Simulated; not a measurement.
**Zr2BN: a trial structure relaxed**

The task: take a trial cell of Zr2BN to zero force and stress.

Computed with an electronic-structure code (DFT PBE, scalar-relativistic, plane waves, PAW, unless a step's input says otherwise).

## 1. The starting structure

Symmetry: Immm, No. 71, orthorhombic system. The conventional cell has a = 3.592 Å, b = 4.387 Å, c = 6.402 Å, α = 90.00°, β = 90.00°, γ = 90.00°. Zr (site symmetry mm2) has 2 N at 2.30 Å and 4 B at 2.51 to 2.62 Å as nearest neighbours. B (site symmetry mmm) is surrounded by 8 Zr at 2.51 to 2.62 Å. N (site symmetry mmm) is surrounded by 4 Zr at 2.30 Å.

Structure file:

```xyz
4
Lattice="-1.7961 2.1933 3.2010 1.7961 -2.1933 3.2010 1.7961 2.1933 -3.2010" Properties=species:S:1:pos:R:3 pbc="T T T"
Zr    0.0000    0.0000    4.6431
Zr    0.0000    0.0000    1.7589
B     1.7961    0.0000    0.0000
N     0.0000    2.1933    0.0000
```

Recipe of the guess: random cell by space group and Wyckoff sites (Immm, No. 71). Lengths come from tabulated atomic sizes and are only a guess.

## 2. The guess as it stands, on a coarse mesh

The input, input.yaml:

```yaml
crystal:
  lattice:
    - [-1.79605921, 2.19330085, 3.20098771]
    - [1.79605921, -2.19330085, 3.20098771]
    - [1.79605921, 2.19330085, -3.20098771]
  atoms:
    - { symbol: Zr, position: [0.72525572, 0.72525572, 0.0] }
    - { symbol: Zr, position: [0.27474428, 0.27474428, 0.0] }
    - { symbol: B, position: [0.0, 0.5, 0.5] }
    - { symbol: "N", position: [0.5, 0.0, 0.5] }
basis:
  ecutwfc: 420
kpoints:
  mp_grid: { grid: [6, 6, 6] }
hamiltonian:
  xc: pbe
scf:
  occupations: { method: gaussian, width: 0.1 }
  lower_state_search: "off"
output:
  forces: true
  stress: true
  eigenvalues: true
```

The run is started by

```bash
> dft run input.yaml --threads 1 --pin off --max-ram 2560MiB --backend cpu --events-out ev --progress --plain --runs-dir out
```

What it wrote (excerpt; [...] marks lines left out):

```text
Warning: RAYON_NUM_THREADS=1 ignored (pool sized by the plan → 1); use --threads N
[...]
Pseudopotentials: kind: paw
Pseudopotential: Zr, paw, valence charge 12, recommended cutoff 420 eV (normal), Zr.paw
Pseudopotential: B, paw, valence charge 3, recommended cutoff 420 eV (normal), B.paw
Pseudopotential: N, paw, valence charge 5, recommended cutoff 420 eV (normal), N.paw
Functional definition: PBE
[...]
Crystal: 4 atoms, lattice volume = 50.439 Å³
Basis set: ecut = 420 eV, 979 PW (Γ), exchange–correlation on 60×60×60 points (8 copies of the dense FFT grid, shifted against one another)
Bands: 20, of which v1, the nominal top of the filled ones, is band 16 counted from 1 (15 counted from 0)
Symmetry: 8 space group operations
Space group: Immm (ITA 71), of the structure as read, at distance tolerance 3.7e-5 Å
k-points: 46 of 216
[...]
SCF iter   1: F=—  HF=-8908.264818 eV  |F-HF|=—  |Δ(HF+E_count)|=         —  Δρ=1.03e-2  dr2=4.44e-2  ethr=1.77e-3  ⟨swp⟩=4.8  Hψ=3880  notcnv=0
[...]
SCF iter   7: F=-8908.254652 eV  HF=-8908.254652 eV  |F-HF|=3.09e-11  |Δ(HF+E_count)|=   3.90e-8  Δρ=3.63e-6  dr2=5.03e-9  ethr=3.13e-10  ⟨swp⟩=4.7  Hψ=3676  notcnv=0
[...]
SCF converged after 7 iterations
Free energy (F): -8908.254652 eV
[...]
E sigma→0 (E₀):  -8908.248411 eV
Entropy (-TS):   -0.012482 eV (-3.120 meV/atom)
Fermi energy:    15.828453 eV
[...]
--- Forces (eV/Å), atoms counted from 1 ---
  atom   1  Zr     0.00000000     0.00000000     1.34762632
  atom   2  Zr    -0.00000000     0.00000000    -1.34762632
  atom   3  B      0.00000000     0.00000000    -0.00000000
  atom   4  N      0.00000000     0.00000000    -0.00000000
[...]
--- Stress (GPa, compression-positive) ---
       -0.237168      -0.000000       0.000000
       -0.000000      29.952472      -0.000000
        0.000000      -0.000000      -2.801335
  P = ⅓ Tr σ = 8.9713 GPa (89.713 kbar)
--- Band table (eV; the first three rows and the last of 46) ---
  k-point 0: bands = ["-32.8245", "-32.3786", "-11.4906", "-11.0227", "-10.9614", "-10.5012", "-10.2576", "-10.1075", "1.3208", "9.4157", "10.0304", "10.0604", "10.5806", "13.8654", "14.2581", "15.3416", "16.8486", "17.3759", "20.0788", "20.5782"]
[...]
```

Run time: 2.9 s. Hardware: 1 thread of Arm Neoverse V2, shared host; peak memory 0.34 GiB.

From the probe: pressure 9.0 GPa, largest force 1.35 eV/Å, gap on this mesh none (metal). A guess like this is first relaxed loosely on the coarse mesh.

## 3. Coarse relaxation

input.yaml: that of step 2 with these lines changed.

```diff
@@ -23 +23,6 @@
   eigenvalues: true
+relax:
+  adjacent_minimum: "off"
+  f_tol: 0.04
+  max_steps: 70
+  cell: { stress_tol: 0.4 }
```

The run is started by

```bash
> dft run input.yaml --threads 1 --pin off --max-ram 2560MiB --backend cpu --events-out ev --progress --plain --runs-dir out
```

What it wrote:

```text
Warning: RAYON_NUM_THREADS=1 ignored (pool sized by the plan → 1); use --threads N
Engine: dft, aarch64-unknown-linux-gnu
Pseudopotentials: kind: paw
Pseudopotential: Zr, paw, valence charge 12, recommended cutoff 420 eV (normal), Zr.paw
Pseudopotential: B, paw, valence charge 3, recommended cutoff 420 eV (normal), B.paw
Pseudopotential: N, paw, valence charge 5, recommended cutoff 420 eV (normal), N.paw
Functional definition: PBE
  parameter kappa = 0.804
  parameter beta = 0.06672455060314922
  exchange = pbe_x(kappa = kappa, mu = beta*pi^2/3)
  correlation = pbe_c(beta = beta)
Crystal: 4 atoms, lattice volume = 50.439 Å³
Basis set: ecut = 420 eV, 979 PW (Γ), exchange–correlation on 60×60×60 points (8 copies of the dense FFT grid, shifted against one another)
Bands: 20, of which v1, the nominal top of the filled ones, is band 16 counted from 1 (15 counted from 0)
Symmetry: 8 space group operations
Space group: Immm (ITA 71), of the structure as read, at distance tolerance 3.7e-5 Å
k-points: 46 of 216
Non-local potential: Zr, projectors of the file, l = 0: 3, l = 1: 2, l = 2: 2, l = 3: 2
Non-local potential: B, projectors of the file, l = 0: 2, l = 1: 2, l = 2: 1
Non-local potential: N, projectors of the file, l = 0: 2, l = 1: 2, l = 2: 1
PAW form: soft (Blöchl's): semilocal exchange-correlation on the pseudo side does not see the compensation charge
PAW one-centre angular grid: Zr, 590 points (default); XC on 64 Gauss nodes
PAW one-centre angular grid: B, 110 points (default); XC on 64 Gauss nodes
PAW one-centre angular grid: N, 110 points (default); XC on 64 Gauss nodes
Initial density: superposition of atomic densities (neutral atoms: chi_scale 0, normalization atom), corrected by the library's trained network
Initial wavefunctions: pseudopotential atomic-orbital guess
Functional: x = pbe(κ = 0.804, μ = 0.2195149727645171), c = pbe(β = 0.06672455060314922)
SCF iter   1: F=—  HF=-8908.264818 eV  |F-HF|=—  |Δ(HF+E_count)|=         —  Δρ=1.03e-2  dr2=4.44e-2  ethr=1.77e-3  ⟨swp⟩=4.8  Hψ=3880  notcnv=0
preconditioner: auto → Kerker (q_TF=auto, 2.529 Å⁻¹)  [metal: Δε(μ)=0.015 eV  Ē_g=16.038 eV  σ=0.100 eV  W_gap=0.08  n_scr=14 (ndim 8)  ℏωp=27.7 eV  f_vac=0.000  D(μ)=2.58/eV (n_scr^D=24)]
SCF iter   2: F=—  HF=-8908.257700 eV  |F-HF|=—  |Δ(HF+E_count)|=   7.12e-3  Δρ=5.61e-3  dr2=1.30e-2  ethr=1.39e-4  ⟨swp⟩=1.0  Hψ=1288  notcnv=0
SCF iter   3: F=—  HF=-8908.255530 eV  |F-HF|=—  |Δ(HF+E_count)|=   2.17e-3  Δρ=2.74e-3  dr2=4.86e-3  ethr=4.05e-5  ⟨swp⟩=2.0  Hψ=1248  notcnv=0
SCF iter   4: F=—  HF=-8908.254659 eV  |F-HF|=—  |Δ(HF+E_count)|=   8.71e-4  Δρ=5.39e-4  dr2=1.13e-4  ethr=1.52e-5  ⟨swp⟩=2.0  Hψ=1201  notcnv=0
SCF iter   5: F=—  HF=-8908.254650 eV  |F-HF|=—  |Δ(HF+E_count)|=   9.12e-6  Δρ=1.78e-4  dr2=1.09e-5  ethr=3.53e-7  ⟨swp⟩=2.4  Hψ=1367  notcnv=0
SCF iter   6: F=—  HF=-8908.254652 eV  |F-HF|=—  |Δ(HF+E_count)|=   2.31e-6  Δρ=2.75e-5  dr2=2.37e-7  ethr=3.42e-8  ⟨swp⟩=2.5  Hψ=1411  notcnv=0
SCF iter   7: F=-8908.254652 eV  HF=-8908.254652 eV  |F-HF|=2.91e-11  |Δ(HF+E_count)|=   3.90e-8  Δρ=3.63e-6  dr2=5.04e-9  ethr=3.13e-10  ⟨swp⟩=4.7  Hψ=3679  notcnv=0
SCF 1 converged in 7 iterations: F = -8908.254652 eV  dr2 = 5.04e-9
relax step   1: F+E_penalty+E_count = -8908.25465209 eV  Δ(F+E_penalty+E_count) = +0.000e0 eV  max|allowed force component| = 1.348e0 eV/Å  Δτ_max = 0.0000 Å  P = +8.971 GPa  Ω = 50.439 Å³  (7 SCF iters, dr2 threshold 1.00e-7 eV, accepted)
Crystal: 4 atoms, lattice volume = 52.227 Å³
Basis set: ecut = 420 eV, 1021 PW (Γ), exchange–correlation on 60×60×60 points (8 copies of the dense FFT grid, shifted against one another)
Initial density: handed on by an earlier stage of this run
Initial wavefunctions: those handed on with the density
iter 1 solved again at ethr=4.33e-4 eV; its pass at ethr=3.10e-3 eV (dr2=1.38e-1 eV) is discarded
SCF iter   1: F=—  HF=-8908.789282 eV  |F-HF|=—  |Δ(HF+E_count)|=         —  Δρ=1.38e-2  dr2=1.39e-1  ethr=4.33e-4  ⟨swp⟩=1.0  Hψ=5912  notcnv=0
preconditioner: auto → Kerker (q_TF=auto, 2.514 Å⁻¹)  [metal: Δε(μ)=0.055 eV  Ē_g=6.573 eV  σ=0.100 eV  W_gap=0.30  n_scr=14 (ndim 8)  ℏωp=20.6 eV  f_vac=0.000  D(μ)=0.79/eV (n_scr^D=0)]
SCF iter   2: F=—  HF=-8908.762550 eV  |F-HF|=—  |Δ(HF+E_count)|=   2.67e-2  Δρ=7.67e-3  dr2=4.36e-2  ethr=4.33e-4  ⟨swp⟩=1.2  Hψ=930  notcnv=0
SCF iter   3: F=—  HF=-8908.748633 eV  |F-HF|=—  |Δ(HF+E_count)|=   1.39e-2  Δρ=1.54e-3  dr2=2.31e-3  ethr=1.36e-4  ⟨swp⟩=2.1  Hψ=1230  notcnv=0
SCF iter   4: F=—  HF=-8908.747988 eV  |F-HF|=—  |Δ(HF+E_count)|=   6.46e-4  Δρ=8.83e-4  dr2=4.40e-4  ethr=7.21e-6  ⟨swp⟩=2.0  Hψ=1267  notcnv=0
SCF iter   5: F=—  HF=-8908.747928 eV  |F-HF|=—  |Δ(HF+E_count)|=   6.00e-5  Δρ=3.90e-4  dr2=7.98e-5  ethr=1.37e-6  ⟨swp⟩=2.0  Hψ=1260  notcnv=0
SCF iter   6: F=—  HF=-8908.747913 eV  |F-HF|=—  |Δ(HF+E_count)|=   1.43e-5  Δρ=1.05e-4  dr2=5.86e-6  ethr=2.50e-7  ⟨swp⟩=2.0  Hψ=1034  notcnv=0
SCF iter   7: F=-8908.747913 eV  HF=-8908.747913 eV  |F-HF|=6.69e-8  |Δ(HF+E_count)|=   4.76e-7  Δρ=1.66e-5  dr2=1.53e-7  ethr=1.25e-9  ⟨swp⟩=3.0  Hψ=3600  notcnv=0
SCF 2 converged in 7 iterations: F = -8908.747913 eV  dr2 = 1.53e-7
relax step   2: F+E_penalty+E_count = -8908.74791286 eV  Δ(F+E_penalty+E_count) = -4.933e-1 eV  max|allowed force component| = 3.798e-1 eV/Å  Δτ_max = 0.0646 Å  P = +2.525 GPa  Ω = 52.227 Å³  energy of the carried Pulay correction = -2.613e-3 eV  (7 SCF iters, dr2 threshold 4.00e-7 eV, accepted)
Crystal: 4 atoms, lattice volume = 53.357 Å³
Basis set: ecut = 420 eV, 1035 PW (Γ), exchange–correlation on 60×60×60 points (8 copies of the dense FFT grid, shifted against one another)
iter 1 solved again at ethr=2.20e-4 eV; its pass at ethr=3.10e-3 eV (dr2=7.05e-2 eV) is discarded
SCF iter   1: F=—  HF=-8908.958361 eV  |F-HF|=—  |Δ(HF+E_count)|=         —  Δρ=9.73e-3  dr2=7.16e-2  ethr=2.20e-4  ⟨swp⟩=1.0  Hψ=5981  notcnv=0
preconditioner: auto → Kerker (q_TF=auto, 2.505 Å⁻¹)  [metal: Δε(μ)=0.041 eV  Ē_g=6.531 eV  σ=0.100 eV  W_gap=0.23  n_scr=14 (ndim 8)  ℏωp=20.3 eV  f_vac=0.000  D(μ)=1.65/eV (n_scr^D=14)]
SCF iter   2: F=—  HF=-8908.945778 eV  |F-HF|=—  |Δ(HF+E_count)|=   1.26e-2  Δρ=5.18e-3  dr2=2.05e-2  ethr=2.20e-4  ⟨swp⟩=1.1  Hψ=924  notcnv=0
SCF iter   3: F=—  HF=-8908.940235 eV  |F-HF|=—  |Δ(HF+E_count)|=   5.54e-3  Δρ=7.42e-4  dr2=3.99e-4  ethr=6.42e-5  ⟨swp⟩=2.0  Hψ=1229  notcnv=0
SCF iter   4: F=—  HF=-8908.940141 eV  |F-HF|=—  |Δ(HF+E_count)|=   9.43e-5  Δρ=1.67e-4  dr2=1.53e-5  ethr=1.25e-6  ⟨swp⟩=2.0  Hψ=1223  notcnv=0
SCF iter   5: F=—  HF=-8908.940140 eV  |F-HF|=—  |Δ(HF+E_count)|=   9.61e-7  Δρ=3.26e-5  dr2=5.16e-7  ethr=4.79e-8  ⟨swp⟩=2.1  Hψ=1245  notcnv=0
SCF iter   6: F=-8908.940140 eV  HF=-8908.940140 eV  |F-HF|=5.88e-9  |Δ(HF+E_count)|=   3.65e-8  Δρ=6.56e-6  dr2=2.66e-8  ethr=1.25e-9  ⟨swp⟩=5.0  Hψ=3808  notcnv=0
SCF 3 converged in 6 iterations: F = -8908.940140 eV  dr2 = 2.66e-8
relax step   3: F+E_penalty+E_count = -8908.94013994 eV  Δ(F+E_penalty+E_count) = -1.922e-1 eV  max|allowed force component| = 6.330e-1 eV/Å  Δτ_max = 0.0365 Å  P = +1.524 GPa  Ω = 53.357 Å³  energy of the carried Pulay correction = -4.218e-3 eV  (6 SCF iters, dr2 threshold 4.00e-7 eV, accepted)
[... from here on, the SCF cycles and remarks between the steps are left out ...]
relax step   4: F+E_penalty+E_count = -8909.01799383 eV  Δ(F+E_penalty+E_count) = -7.785e-2 eV  max|allowed force component| = 1.049e-1 eV/Å  Δτ_max = 0.0384 Å  P = +2.121 GPa  Ω = 54.163 Å³  energy of the carried Pulay correction = -5.342e-3 eV  (6 SCF iters, dr2 threshold 4.00e-7 eV, accepted)
relax step   5: F+E_penalty+E_count = -8909.05076383 eV  Δ(F+E_penalty+E_count) = -3.277e-2 eV  max|allowed force component| = 6.781e-2 eV/Å  Δτ_max = 0.0091 Å  P = +1.142 GPa  Ω = 55.207 Å³  energy of the carried Pulay correction = -6.772e-3 eV  (6 SCF iters, dr2 threshold 4.00e-7 eV, accepted)
relax step   6: F+E_penalty+E_count = -8909.06453654 eV  Δ(F+E_penalty+E_count) = -1.377e-2 eV  max|allowed force component| = 6.453e-2 eV/Å  Δτ_max = 0.0079 Å  P = +0.561 GPa  Ω = 56.484 Å³  energy of the carried Pulay correction = -8.483e-3 eV  (6 SCF iters, dr2 threshold 4.00e-7 eV, accepted)
relax step   7: F+E_penalty+E_count = -8909.06521416 eV  Δ(F+E_penalty+E_count) = -6.776e-4 eV  max|allowed force component| = 1.182e-2 eV/Å  Δτ_max = 0.0028 Å  P = -0.135 GPa  Ω = 56.728 Å³  energy of the carried Pulay correction = -8.806e-3 eV  (6 SCF iters, dr2 threshold 4.00e-7 eV, accepted)
relax step   8: F+E_penalty+E_count = -8909.11982993 eV  Δ(F+E_penalty+E_count) = -5.462e-2 eV  max|allowed force component| = 2.294e-3 eV/Å  Δτ_max = 0.0000 Å  P = +0.761 GPa  Ω = 56.728 Å³  stress off target by 2.18e0 GPa  SCF on the basis re-selected at this cell (its energy is not comparable with the rows above)  (6 SCF iters)
relax step   9: F+E_penalty+E_count = -8909.12471815 eV  Δ(F+E_penalty+E_count) = -4.888e-3 eV  max|allowed force component| = 6.313e-3 eV/Å  Δτ_max = 0.0057 Å  P = +0.852 GPa  Ω = 57.736 Å³  energy of the carried Pulay correction = -1.479e-3 eV  (6 SCF iters, dr2 threshold 4.00e-7 eV, accepted)
relax step  10: F+E_penalty+E_count = -8909.12651711 eV  Δ(F+E_penalty+E_count) = -1.799e-3 eV  max|allowed force component| = 3.745e-2 eV/Å  Δτ_max = 0.0005 Å  P = -0.077 GPa  Ω = 57.796 Å³  energy of the carried Pulay correction = -1.543e-3 eV  (5 SCF iters, dr2 threshold 4.00e-7 eV, accepted)
Basis set: ecut = 420 eV, 1131 PW (Γ), exchange–correlation on 64×64×64 points (8 copies of the dense FFT grid, shifted against one another)
iter 1 solved again at ethr=5.64e-8 eV; its pass at ethr=3.10e-3 eV (dr2=1.80e-5 eV) is discarded
SCF iter   1: F=—  HF=-8909.128372 eV  |F-HF|=—  |Δ(HF+E_count)|=         —  Δρ=1.01e-4  dr2=9.74e-7  ethr=5.64e-8  ⟨swp⟩=3.0  Hψ=6452  notcnv=0
preconditioner: auto → Kerker (q_TF=auto, 2.472 Å⁻¹)  [metal: Δε(μ)=0.050 eV  Ē_g=6.273 eV  σ=0.100 eV  W_gap=0.27  n_scr=16 (ndim 8)  ℏωp=19.5 eV  f_vac=0.000  D(μ)=0.93/eV (n_scr^D=4)]
SCF iter   2: F=—  HF=-8909.128387 eV  |F-HF|=—  |Δ(HF+E_count)|=   1.51e-5  Δρ=5.28e-5  dr2=2.74e-7  ethr=3.04e-9  ⟨swp⟩=2.0  Hψ=1253  notcnv=0
SCF iter   3: F=—  HF=-8909.128389 eV  |F-HF|=—  |Δ(HF+E_count)|=   1.05e-6  Δρ=2.34e-5  dr2=4.56e-8  ethr=8.56e-10  ⟨swp⟩=2.0  Hψ=1193  notcnv=0
SCF iter   4: F=-8909.128389 eV  HF=-8909.128389 eV  |F-HF|=3.89e-10  |Δ(HF+E_count)|=   2.56e-7  Δρ=1.63e-6  dr2=2.01e-9  ethr=8.00e-12  ⟨swp⟩=3.0  Hψ=3805  notcnv=0
SCF 11 converged in 4 iterations: F = -8909.128389 eV  dr2 = 2.01e-9
relax step  11: F+E_penalty+E_count = -8909.12838879 eV  Δ(F+E_penalty+E_count) = -1.872e-3 eV  max|allowed force component| = 3.729e-2 eV/Å  Δτ_max = 0.0000 Å  P = -0.069 GPa  Ω = 57.796 Å³  stress off target by 1.20e-1 GPa  SCF on the basis re-selected at this cell (its energy is not comparable with the rows above)  (4 SCF iters)
basis re-selected at this cell: Δ(F+E_penalty+E_count) = -1.872e-3 eV, ΔP = +0.008 GPa vs the last step (what re-selecting the basis moved, of the pressure what is left beyond the Pulay correction that the steps carried, after the strain that the cell walked since its last selection, with what the two solves' SCF thresholds leave and, on support functions, any second-order correction that the steps lacked; it is no measure of the basis error at this ecutwfc). The dense FFT grid was sized anew with the basis: this SCF ran on 32×32×32 points, the steps before it on 30×30×30, so part of this shift can come from that change (see relax.cell in the input reference). This SCF's stress stands 1.20e-1 GPa from its target on what of the cell is left free (relax.cell.stress_tol is 4.00e-1 GPa) and its largest allowed force component is 3.73e-2 eV/Å (relax.f_tol is 4.00e-2 eV/Å): within both
SCF converged after 4 iterations
Free energy (F): -8909.128389 eV
Harris-Foulkes:  -8909.128389 eV  (|F-HF|=3.89e-10)
Internal energy: -8909.123724 eV  (E = F + TS)
E sigma→0 (E₀):  -8909.126056 eV
Entropy (-TS):   -0.004665 eV (-1.166 meV/atom)
Fermi energy:    13.512040 eV
--- Per-component energies (eV) ---
  E_band       = -156.489401
  E_kinetic    = 841.292784
  E_local      = -1434.194587  (includes V_loc(G=0)·N_el)
  E_nonlocal   = 216.162848
  E_hartree    = 448.897205
  E_xc         = -415.756304
  E_vxc        = -496.682741  (∫ρ·V_xc dr)
  E_paw        = -6112.553662  (= ΣΔE_a)
  E_vpaw       = -180.862821  (= ΣTr[D̂ρ^β])
  E_aug_tail   = 0.000134  (compensation charges beyond the density's cutoff)
  E_ewald      = -2452.972141
  E_smearing   = -0.004665  (= −TS)
  E_closure    = 0.000000  (closes the sum)
  Σ components = -8909.128389   (vs F -8909.128389, Δ=0.00e0)
--- Forces (eV/Å), atoms counted from 1 ---
  atom   1  Zr     0.00000000     0.00000000     0.03728781
  atom   2  Zr     0.00000000     0.00000000    -0.03728781
  atom   3  B      0.00000000     0.00000000     0.00000000
  atom   4  N      0.00000000     0.00000000     0.00000000
  max |Σ_I F_I| component: 6.94e-18 eV/Å
--- Stress (GPa, compression-positive) ---
       -0.073572       0.000000       0.000000
        0.000000      -0.013167       0.000000
        0.000000       0.000000      -0.120297
  P = ⅓ Tr σ = -0.0690 GPa (-0.690 kbar)
--- Band table (eV; the first three rows and the last of 46) ---
  k-point 0: bands = ["-35.2506", "-35.0760", "-13.7507", "-13.5263", "-13.0562", "-13.0431", "-12.9626", "-12.9215", "-0.6194", "7.1384", "8.2644", "8.3277", "9.1239", "11.7485", "13.6593", "13.7940", "14.1819", "14.5061", "15.0905", "17.0336"]
  k-point 1: bands = ["-35.2285", "-35.0814", "-13.6610", "-13.5214", "-13.1997", "-13.1180", "-13.0281", "-12.9326", "-0.4760", "6.6001", "8.8060", "8.8973", "10.1019", "11.8326", "12.0011", "12.6727", "14.7936", "15.0401", "15.1276", "15.8770"]
  k-point 2: bands = ["-35.1840", "-35.0922", "-13.5883", "-13.5830", "-13.5085", "-13.1425", "-13.1240", "-12.8760", "-0.2999", "6.7104", "9.5677", "9.8698", "9.8808", "11.1534", "11.9607", "12.5062", "12.8798", "15.7775", "16.0837", "16.7863"]
  k-point 45: bands = ["-35.1836", "-35.1400", "-13.8423", "-13.7050", "-13.1505", "-13.0006", "-12.8558", "-12.8228", "-0.2763", "7.2926", "7.8914", "9.6222", "9.7106", "12.4660", "12.9987", "14.3944", "14.5074", "14.7314", "15.0092", "15.4024"]
--- Relaxed structure (9 steps of the walk, 9 accepted, 2 SCFs on fresh bases) ---
  F+E_penalty+E_count = -8909.12838879 eV   max|allowed force component| = 3.729e-2 eV/Å   (the final SCF, on the basis selected at the relaxed cell)
  cell:  # Å, volume = 57.7962 Å³
    - [-1.6671042603037098, 2.684881241875732, 3.2281314792414815]
    - [1.6671042603037098, -2.684881241875732, 3.2281314792414815]
    - [1.6671042603037098, 2.684881241875732, -3.2281314792414815]
  atoms:
    - { symbol: Zr, position: [0.7318647508344741, 0.7318647508344741, -1.143764651450998e-34] }
    - { symbol: Zr, position: [0.2681352491655258, 0.2681352491655258, 2.422088112172681e-34] }
    - { symbol: B, position: [5.419338132906502e-19, 0.5, 0.5] }
    - { symbol: N, position: [0.49999999999999994, 5.419338132906489e-19, 0.49999999999999994] }
```

Run time: 37 s. Hardware: 1 thread of Arm Neoverse V2, shared host; peak memory 0.37 GiB.

The steps of the relaxation:

| step | energy from step 1 (eV/cell) | largest force component (eV/Å) | pressure (GPa) | volume (Å³) |
| --- | --- | --- | --- | --- |
| 1 | 0.0000 | 1.3476 | 8.97 | 50.44 |
| 2 | -0.4933 | 0.3798 | 2.53 | 52.23 |
| 3 | -0.6855 | 0.6330 | 1.52 | 53.36 |
| 4 | -0.7633 | 0.1049 | 2.12 | 54.16 |
| 5 | -0.7961 | 0.0678 | 1.14 | 55.21 |
| 6 | -0.8099 | 0.0645 | 0.56 | 56.48 |
| 7 | -0.8106 | 0.0118 | -0.14 | 56.73 |
| 8 | -0.8652 | 0.0023 | 0.76 | 56.73 |
| 9 | -0.8701 | 0.0063 | 0.85 | 57.74 |
| 10 | -0.8719 | 0.0375 | -0.08 | 57.80 |
| 11 | -0.8737 | 0.0373 | -0.07 | 57.80 |

Step 1 is the start. Steps 8, 11 each repeat the geometry before them on a plane-wave basis chosen anew, so the energy can jump there without any move.

Lengths and angles in the start's conventional setting:

|  | before | after | change |
| --- | --- | --- | --- |
| a (Å) | 3.592 | 3.334 | -7.2 % |
| b (Å) | 4.387 | 5.370 | +22.4 % |
| c (Å) | 6.402 | 6.456 | +0.8 % |
| volume (Å³/atom) | 12.61 | 14.45 | +14.6 % |
| shortest distance (Å) | 2.303 | 2.241 | -2.7 % |
| space group (0.01 Å) | Immm | Immm | same |

Forces and stress were held to the start's 8 operations: a distortion of lower symmetry was not tested.

(Continued in part 2 of 2.)
